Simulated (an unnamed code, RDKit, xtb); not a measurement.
# Isomers of C4H9ClO2Si, a sample narrowed down, part 2 of 2

A sample of isomers of C4H9ClO2Si is drawn. Aim: find which of them has the lowest free energy at 298.15 K, then its properties. The sample is small against all isomers, and the most stable one of this formula need not be in it.

xtb, the unnamed code and PySCF; isolated molecules. The steps go on from the part before.

### 10 c496a at MP2/def2-TZVPP

The input, input.yaml:

```yaml
crystal:
  periodic: [false, false, false]
  atoms:
    - {symbol: C, position_ang: [-2.021178, 0.754829, 3.350311]}
    - {symbol: C, position_ang: [-1.142723, 0.279281, 2.202694]}
    - {symbol: C, position_ang: [0.072142, 1.186448, 1.961503]}
    - {symbol: C, position_ang: [0.935174, 0.750107, 0.775719]}
    - {symbol: Cl, position_ang: [-2.240951, 2.413005, -1.053735]}
    - {symbol: O, position_ang: [0.204354, 0.661010, -0.444362]}
    - {symbol: O, position_ang: [-1.957601, 0.173130, 1.024092]}
    - {symbol: Si, position_ang: [-1.446027, 0.575064, -0.495541]}
    - {symbol: H, position_ang: [-1.459512, 0.761715, 4.298002]}
    - {symbol: H, position_ang: [-2.393840, 1.772584, 3.153536]}
    - {symbol: H, position_ang: [-2.888969, 0.088048, 3.462384]}
    - {symbol: H, position_ang: [-0.774919, -0.739704, 2.432791]}
    - {symbol: H, position_ang: [-0.279262, 2.221854, 1.800518]}
    - {symbol: H, position_ang: [0.698249, 1.199900, 2.869448]}
    - {symbol: H, position_ang: [1.391935, -0.235644, 0.982936]}
    - {symbol: H, position_ang: [1.760110, 1.466462, 0.626378]}
    - {symbol: H, position_ang: [-1.896961, -0.411864, -1.490848]}
basis:
  gaussian:
    orbitals: def2-TZVPP
correlation:
  method: mp2
  frozen_orbitals: {O: 1, H: 0, Cl: 5, C: 1, Si: 5}
```

Started as:

```sh
$ dft run input.yaml --threads 4 --pin off --max-ram 7830MiB --events-out events.jsonl --progress --plain --runs-dir runs
```

The program printed:

```text
Warning: RAYON_NUM_THREADS=4 ignored (pool sized by the plan → 4); use --threads N
Functional definition: HF
  name "HF"
  exchange = exact_x
  correlation = 0
2358 factors; integrals over basis functions are off by at most 1.3e-3 eV
mean field evaluation 1: about -28706.2938 eV, gradient 5.0e1 eV
mean field evaluation 2: about -28706.7735 eV, gradient 5.0e1 eV
mean field evaluation 4: about -28712.5346 eV, gradient 5.9e0 eV
mean field evaluation 8: about -28712.6435 eV, gradient 3.1e-1 eV
mean field -28712.64385556 eV, -1055.1701995627 hartree, gradient 3.8e-6 eV, S^2 0.000000; 0 other end points of the search recorded, 0 dependent functions left out
16 core orbitals not correlated: weight in the atoms' cores, before any rotation towards them, 1.000 or more for the frozen orbitals, at most 0.000 for the correlated occupied ones
reference -28712.64385556 eV, -1055.1701995627 hartree; 24, 24 occupied and 356, 356 virtual orbitals, 2358 factors
second order -39.48718404 eV of doubles, -0.00000000 eV of singles
Total energy: -28752.13103960 eV, -1056.6213268108 hartree
```

It took 13 s on 4 threads of Arm Neoverse V2, shared host; peak memory 1.8 GiB.

### 11 c057a at CCSD(T)/def2-SVP

The input, input.yaml:

```yaml
basis:
  gaussian: {orbitals: def2-SVP}
crystal:
  periodic: [false, false, false]
  atoms:
    - {symbol: C, position_ang: [-0.118501, 0.369698, -0.372264]}
    - {symbol: C, position_ang: [-1.401090, -0.310284, 0.104161]}
    - {symbol: C, position_ang: [-1.986264, 0.178518, 1.438855]}
    - {symbol: C, position_ang: [-1.164259, -0.101829, 2.698895]}
    - {symbol: Cl, position_ang: [1.921614, 2.703957, 1.705085]}
    - {symbol: O, position_ang: [1.006960, 0.045642, 0.437347]}
    - {symbol: O, position_ang: [-0.023303, 0.735643, 2.835291]}
    - {symbol: Si, position_ang: [1.340227, 0.723607, 1.904753]}
    - {symbol: H, position_ang: [2.456940, -0.037376, 2.492143]}
    - {symbol: H, position_ang: [-0.255908, 1.466886, -0.417912]}
    - {symbol: H, position_ang: [0.117250, 0.030518, -1.393697]}
    - {symbol: H, position_ang: [-1.215790, -1.398397, 0.154215]}
    - {symbol: H, position_ang: [-2.160510, -0.162716, -0.683871]}
    - {symbol: H, position_ang: [-2.185854, 1.264294, 1.392621]}
    - {symbol: H, position_ang: [-2.967406, -0.307951, 1.580691]}
    - {symbol: H, position_ang: [-0.871061, -1.169157, 2.730649]}
    - {symbol: H, position_ang: [-1.790394, 0.085861, 3.585745]}
correlation: {method: ccsd_t, frozen_orbitals: {O: 1, H: 0, Cl: 5, C: 1, Si: 5}}
```

Started as:

```sh
$ dft run input.yaml --threads 4 --pin off --max-ram 7830MiB --events-out events.jsonl --progress --plain --runs-dir runs
```

The program printed, cut to the lines that bear on the results:

```text
Warning: RAYON_NUM_THREADS=4 ignored (pool sized by the plan → 4); use --threads N
[... 2 set-up lines as earlier in the session ...]
[...]
1635 factors; integrals over basis functions are off by at most 1.2e-3 eV
[...]
mean field -28695.56074863 eV, -1054.5424069625 hartree, gradient 1.8e-6 eV, S^2 0.000000; 0 other end points of the search recorded, 0 dependent functions left out
16 core orbitals not correlated: weight in the atoms' cores, before any rotation towards them, 1.000 or more for the frozen orbitals, at most 0.000 for the correlated occupied ones
reference -28695.56074863 eV, -1054.5424069625 hartree; 24, 24 occupied and 125, 125 virtual orbitals, 1635 factors
second order -31.11975562 eV of doubles, -0.00000000 eV of singles
cycle   1  -32.20565083 eV  change    -1.1e0 eV  update   1.2e-1
[...]
cycle   9  -33.14431443 eV  change   -6.6e-6 eV  update   1.4e-5
perturbative correction -0.92732804 eV, -0.0340786768 hartree
Total energy: -28729.63239110 eV, -1055.7945167286 hartree
```

It took 61 s on 4 threads of Arm Neoverse V2, shared host; peak memory 1.8 GiB.

### 12 Putting it together

Energies in kcal/mol from c496a; G adds the thermal terms to the CCSD(T)/def2-SVP + MP2/def2-TZVPP - MP2/def2-SVP energy. The columns left of the relaxed level are at the tight-binding geometries.

| label | SMILES | spin | GFN2-xTB | HF/STO-3G | r2SCAN-D4/def2-SVP | B3LYP/def2-SVP | HF/def2-SVP | MP2/def2-SVP | CCSD(T)/def2-SVP + MP2/def2-TZVPP - MP2/def2-SVP | G | share at equilibrium | T1 |
| --- | --- | --- | --- | --- | --- | --- | --- | --- | --- | --- | --- | --- |
| c496a | C[C@@H]1CCO[Si@H](Cl)O1 | singlet | 0.0 | 0.0 | 0.0 | 0.0 | 0.0 | 0.0 | 0.0 | 0.0 | 98.2 % | 0.010 |
| c057a | Cl[SiH]1OCCCCO1 | singlet | 3.3 | 2.8 | 1.6 | 0.6 | 1.1 | 1.3 | 1.8 | 2.4 | 1.8 % | 0.010 |

Lowest found: c496a, `C[C@@H]1CCO[Si@H](Cl)O1`, a singlet. Some bond lengths: C1–C2 1.521 Å, C2–C3 1.535 Å, C3–C4 1.530 Å, C4–O6 1.425 Å, C2–O7 1.437 Å, Cl5–Si8 2.079 Å, O6–Si8 1.653 Å, O7–Si8 1.653 Å, C1–H9 1.102 Å, C1–H10 1.102 Å, C1–H11 1.100 Å, C2–H12 1.107 Å, C3–H13 1.105 Å, C3–H14 1.103 Å, C4–H15 1.106 Å, C4–H16 1.103 Å. Some angles: C1–C2–C3 113.0°, C1–C2–O7 108.3°, C3–C2–O7 111.3°, C2–C3–C4 113.6°, C3–C4–O6 113.1°, C4–O6–Si8 122.8°, C2–O7–Si8 124.1°, Cl5–Si8–O6 110.1°, Cl5–Si8–O7 110.1°, O6–Si8–O7 107.0°.

```xyz
17

C    -2.0212    0.7548    3.3503
C    -1.1427    0.2793    2.2027
C     0.0721    1.1864    1.9615
C     0.9352    0.7501    0.7757
Cl   -2.2410    2.4130   -1.0537
O     0.2044    0.6610   -0.4444
O    -1.9576    0.1731    1.0241
Si   -1.4460    0.5751   -0.4955
H    -1.4595    0.7617    4.2980
H    -2.3938    1.7726    3.1535
H    -2.8890    0.0880    3.4624
H    -0.7749   -0.7397    2.4328
H    -0.2793    2.2219    1.8005
H     0.6982    1.1999    2.8694
H     1.3919   -0.2356    0.9829
H     1.7601    1.4665    0.6264
H    -1.8970   -0.4119   -1.4908
```

### 13 Results

The summary covers parts 1 to 2.

| quantity | value |
| --- | --- |
| lowest structure found | C[C@@H]1CCO[Si@H](Cl)O1, singlet |
| next finalist | Cl[SiH]1OCCCCO1, singlet, 2.4 kcal/mol higher in G |
| share at equilibrium, among the finalists | 98.2 % |
| funnel | 48 starts, 47 minima at GFN2-xTB, 6 screening runs, 3 relaxed, 2 ranked |

**Reading.** `C[C@@H]1CCO[Si@H](Cl)O1` comes out lowest. The margin, 2.4 kcal/mol, is modest. GFN2-xTB, HF/STO-3G, r2SCAN-D4/def2-SVP, B3LYP/def2-SVP, HF/def2-SVP and MP2/def2-SVP already put its bonding pattern lowest among the structures in one piece. The search is not exhaustive (a finite list of starts, one conformer a finalist), so a lower isomer can't be ruled out. Only 14 drawn patterns were tried, so whole families of isomers are missing, and the result ranks this sample alone. The lowest isomer need not be the one that is made and kept in a bottle, which depends on barriers.
